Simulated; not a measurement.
**TlI (CsCl type): the equilibrium volume**

At what volume is TlI (CsCl type) free of pressure?

Method: DFT PBE, scalar-relativistic, plane waves, PAW.

## 1. The starting structure

The structure is cubic, space group Pm-3m (No. 221). Conventional cell: a = 4.212 Å, b = 4.212 Å, c = 4.212 Å, α = 90.00°, β = 90.00°, γ = 90.00°. Around Tl (site symmetry m-3m) lie 8 I at 3.65 Å. I (site symmetry m-3m) is surrounded by 8 Tl at 3.65 Å.

As a file:

```
CELL_PARAMETERS angstrom
4.21195 0.00000 0.00000
0.00000 4.21195 0.00000
0.00000 0.00000 4.21195
ATOMIC_POSITIONS crystal
Tl 0.00000 0.00000 0.00000
I 0.50000 0.50000 0.50000
```

## 2. At the starting volume

File input.yaml:

```yaml
crystal:
  lattice:
    - [4.2119466188, 0.0, 0.0]
    - [0.0, 4.2119466188, 0.0]
    - [0.0, 0.0, 4.2119466188]
  atoms:
    - { symbol: Tl, position: [0.0, 0.0, 0.0] }
    - { symbol: I, position: [0.5, 0.5, 0.5] }
basis:
  ecutwfc: 420
  ecutrho_ratio: 4
kpoints:
  mp_grid: { grid: [8, 8, 8] }
hamiltonian:
  xc: pbe
scf:
  occupations: { method: gaussian, width: 0.05 }
output:
  forces: true
  stress: true
  eigenvalues: true
```

Launch:

```console
dft run input.yaml --threads 2 --pin off --max-ram 2662MiB --backend cpu --events-out ev --progress --plain --runs-dir out
```

Standard output, shortened:

```text
Warning: RAYON_NUM_THREADS=2 ignored (pool sized by the plan → 2); use --threads N
[...]
Pseudopotentials: kind: paw
Pseudopotential: Tl, paw, valence charge 13, recommended cutoff 420 eV (normal), Tl.paw
Pseudopotential: I, paw, valence charge 17, recommended cutoff 420 eV (normal), I.paw
Functional definition: PBE
[...]
Crystal: 2 atoms, lattice volume = 74.722 Å³
Basis set: ecut = 420 eV, 1419 PW (Γ), exchange–correlation on 60×60×60 points (8 copies of the dense FFT grid, shifted against one another)
Bands: 19, of which v1, the nominal top of the filled ones, is band 15 counted from 1 (14 counted from 0)
Symmetry: 48 space group operations
Space group: Pm-3m (ITA 221), of the structure as read, at distance tolerance 4.2e-5 Å
k-points: 35 of 512
[...]
SCF iter   1: F=—  HF=-18958.312099 eV  |F-HF|=—  |Δ(HF+E_count)|=         —  Δρ=6.21e-4  dr2=4.88e-4  ethr=1.77e-3  ⟨swp⟩=6.7  Hψ=3495  notcnv=0
[...]
SCF iter   6: F=-18958.310775 eV  HF=-18958.310775 eV  |F-HF|=2.29e-9  |Δ(HF+E_count)|=   4.65e-9  Δρ=1.59e-6  dr2=1.54e-9  ethr=3.33e-10  ⟨swp⟩=6.3  Hψ=2892  notcnv=0
[...]
SCF converged after 6 iterations
Free energy (F): -18958.310775 eV
[...]
E sigma→0 (E₀):  -18958.310775 eV
Fermi energy:    6.909935 eV
[...]
--- Forces (eV/Å), atoms counted from 1 ---
  atom   1  Tl    -0.00000000     0.00000000    -0.00000000
  atom   2  I      0.00000000    -0.00000000     0.00000000
[...]
--- Stress (GPa, compression-positive) ---
        0.980497       0.000000       0.000000
        0.000000       0.980497       0.000000
        0.000000       0.000000       0.980497
  P = ⅓ Tr σ = 0.9805 GPa (9.805 kbar)
--- Band table (eV; the first three rows and the last of 35) ---
  k-point 0: bands = ["-37.5801", "-37.5801", "-37.5801", "-37.5798", "-37.5798", "-5.6315", "-4.1948", "-4.1948", "-4.0908", "-4.0908", "-4.0908", "1.6390", "5.1303", "5.1303", "5.1303", "11.9044", "11.9044", "12.5411", "12.5411"]
[...]
```

It took 1.4 s on 2 threads of Arm Neoverse V2, shared host; peak memory 0.35 GiB.

Result: volume 37.361 Å³/atom, pressure 0.98 GPa, gap on the mesh 1.70 eV.

## 3. Stepping to 37.605 Å³/atom

input.yaml, as its differences from that of step 2:

```diff
@@ -2,5 +2,5 @@
   lattice:
-    - [4.2119466188, 0.0, 0.0]
-    - [0.0, 4.2119466188, 0.0]
-    - [0.0, 0.0, 4.2119466188]
+    - [4.2211040277, 0.0, 0.0]
+    - [0.0, 4.2211040277, 0.0]
+    - [0.0, 0.0, 4.2211040277]
   atoms:
```

Launch:

```console
dft run input.yaml --threads 2 --pin off --max-ram 2662MiB --backend cpu --events-out ev --progress --plain --runs-dir out
```

Standard output, shortened:

```text
Warning: RAYON_NUM_THREADS=2 ignored (pool sized by the plan → 2); use --threads N
[...]
[... 4 set-up lines as earlier in the session ...]
[...]
Crystal: 2 atoms, lattice volume = 75.210 Å³
Basis set: ecut = 420 eV, 1419 PW (Γ), exchange–correlation on 60×60×60 points (8 copies of the dense FFT grid, shifted against one another)
Bands: 19, of which v1, the nominal top of the filled ones, is band 15 counted from 1 (14 counted from 0)
[... 2 set-up lines as earlier in the session ...]
k-points: 35 of 512
[...]
SCF iter   1: F=—  HF=-18958.314760 eV  |F-HF|=—  |Δ(HF+E_count)|=         —  Δρ=6.07e-4  dr2=4.64e-4  ethr=1.77e-3  ⟨swp⟩=6.7  Hψ=3500  notcnv=0
[...]
SCF iter   6: F=-18958.313547 eV  HF=-18958.313547 eV  |F-HF|=2.27e-9  |Δ(HF+E_count)|=   4.79e-9  Δρ=1.65e-6  dr2=1.72e-9  ethr=3.33e-10  ⟨swp⟩=6.4  Hψ=2914  notcnv=0
[...]
SCF converged after 6 iterations
Free energy (F): -18958.313547 eV
[...]
E sigma→0 (E₀):  -18958.313547 eV
Fermi energy:    6.835301 eV
[...]
--- Forces (eV/Å), atoms counted from 1 ---
  atom   1  Tl    -0.00000000     0.00000000    -0.00000000
  atom   2  I      0.00000000     0.00000000    -0.00000000
[...]
--- Stress (GPa, compression-positive) ---
        0.842900       0.000000      -0.000000
       -0.000000       0.842900       0.000000
        0.000000       0.000000       0.842900
  P = ⅓ Tr σ = 0.8429 GPa (8.429 kbar)
--- Band table (eV; the first three rows and the last of 35) ---
  k-point 0: bands = ["-37.6469", "-37.6469", "-37.6469", "-37.6466", "-37.6466", "-5.6848", "-4.2753", "-4.2753", "-4.1734", "-4.1734", "-4.1734", "1.5567", "5.0634", "5.0634", "5.0634", "11.8335", "11.8335", "12.4298", "12.4298"]
[...]
```

Run time: 1.4 s. Hardware: 2 threads of Arm Neoverse V2, shared host; peak memory 0.35 GiB.

Read off: volume 37.605 Å³/atom, pressure 0.84 GPa, mesh gap 1.72 eV.

## 4. Volume 39.325 Å³/atom

input.yaml, as its differences from that of step 3:

```diff
@@ -2,5 +2,5 @@
   lattice:
-    - [4.2211040277, 0.0, 0.0]
-    - [0.0, 4.2211040277, 0.0]
-    - [0.0, 0.0, 4.2211040277]
+    - [4.2844901763, 0.0, 0.0]
+    - [0.0, 4.2844901763, 0.0]
+    - [0.0, 0.0, 4.2844901763]
   atoms:
```

Launch:

```console
dft run input.yaml --threads 2 --pin off --max-ram 2662MiB --backend cpu --events-out ev --progress --plain --runs-dir out
```

Standard output, shortened:

```text
Warning: RAYON_NUM_THREADS=2 ignored (pool sized by the plan → 2); use --threads N
[...]
[... 4 set-up lines as earlier in the session ...]
[...]
Crystal: 2 atoms, lattice volume = 78.650 Å³
Basis set: ecut = 420 eV, 1551 PW (Γ), exchange–correlation on 60×60×60 points (8 copies of the dense FFT grid, shifted against one another)
Bands: 19, of which v1, the nominal top of the filled ones, is band 15 counted from 1 (14 counted from 0)
[... 1 set-up line as earlier in the session ...]
Space group: Pm-3m (ITA 221), of the structure as read, at distance tolerance 4.3e-5 Å
k-points: 35 of 512
[...]
SCF iter   1: F=—  HF=-18958.323311 eV  |F-HF|=—  |Δ(HF+E_count)|=         —  Δρ=5.47e-4  dr2=3.09e-4  ethr=1.77e-3  ⟨swp⟩=7.0  Hψ=3550  notcnv=0
[...]
SCF iter   6: F=-18958.322299 eV  HF=-18958.322299 eV  |F-HF|=5.95e-8  |Δ(HF+E_count)|=   4.05e-7  Δρ=8.59e-6  dr2=5.60e-8  ethr=3.33e-10  ⟨swp⟩=6.8  Hψ=3000  notcnv=0
[...]
SCF converged after 6 iterations
Free energy (F): -18958.322299 eV
[...]
E sigma→0 (E₀):  -18958.322299 eV
Fermi energy:    6.337797 eV
[...]
--- Forces (eV/Å), atoms counted from 1 ---
  atom   1  Tl     0.00000000     0.00000000     0.00000000
  atom   2  I      0.00000000    -0.00000000     0.00000000
[...]
--- Stress (GPa, compression-positive) ---
        0.009820       0.000000       0.000000
        0.000000       0.009820       0.000000
        0.000000       0.000000       0.009820
  P = ⅓ Tr σ = 0.0098 GPa (0.098 kbar)
--- Band table (eV; the first three rows and the last of 35) ---
  k-point 0: bands = ["-38.0924", "-38.0924", "-38.0924", "-38.0921", "-38.0921", "-6.0433", "-4.8186", "-4.8186", "-4.7297", "-4.7297", "-4.7297", "1.0078", "4.6171", "4.6171", "4.6171", "11.3598", "11.3598", "11.6854", "11.6854"]
[...]
```

Run time: 1.4 s. Hardware: 2 threads of Arm Neoverse V2, shared host; peak memory 0.35 GiB.

This gives: volume 39.325 Å³/atom, pressure 0.01 GPa, gap on the mesh 1.86 eV.

## 5. The way to zero pressure

```
step  level   mesh  relaxed  volume (Å³/atom)  pressure (GPa)
   2    PBE  8×8×8  nothing            37.361            0.98
   3    PBE  8×8×8  nothing            37.605            0.84
   4    PBE  8×8×8  nothing            39.325            0.01
```

How the cell compares, before and after:

| cell as typed | before | after | change |
| --- | --- | --- | --- |
| a (Å) | 4.212 | 4.284 | +1.7 % |
| b (Å) | 4.212 | 4.284 | +1.7 % |
| c (Å) | 4.212 | 4.284 | +1.7 % |
| volume (Å³/atom) | 37.361 | 39.325 | +5.3 % |
| shortest distance (Å) | 3.648 | 3.710 | +1.7 % |
| space group | Pm-3m | Pm-3m | same |

## 6. Results

| quantity | value |
| --- | --- |
| volume | 39.325 Å³/atom |
| pressure | 0.01 GPa |
| conventional cell | a = 4.284 Å, b = 4.284 Å, c = 4.284 Å, α = 90.00°, β = 90.00°, γ = 90.00° |
| gap on the mesh | 1.86 eV |

**Reading.** Over the 3 runs shown the cell moved from 37.36 to 39.32 Å³/atom, a change of +5.3 %, where the pressure is zero within 0.01 GPa. Spin–orbit coupling is left out, though the cell holds Tl; in elements this heavy it can shift levels and gaps by tenths of an eV. 

These are semilocal Kohn-Sham gaps, which aren't the measured quantity. Such gaps usually fall short of the measured ones; spin-orbit coupling, left out here, narrows gaps with I, Tl, so the two errors partly cancel.
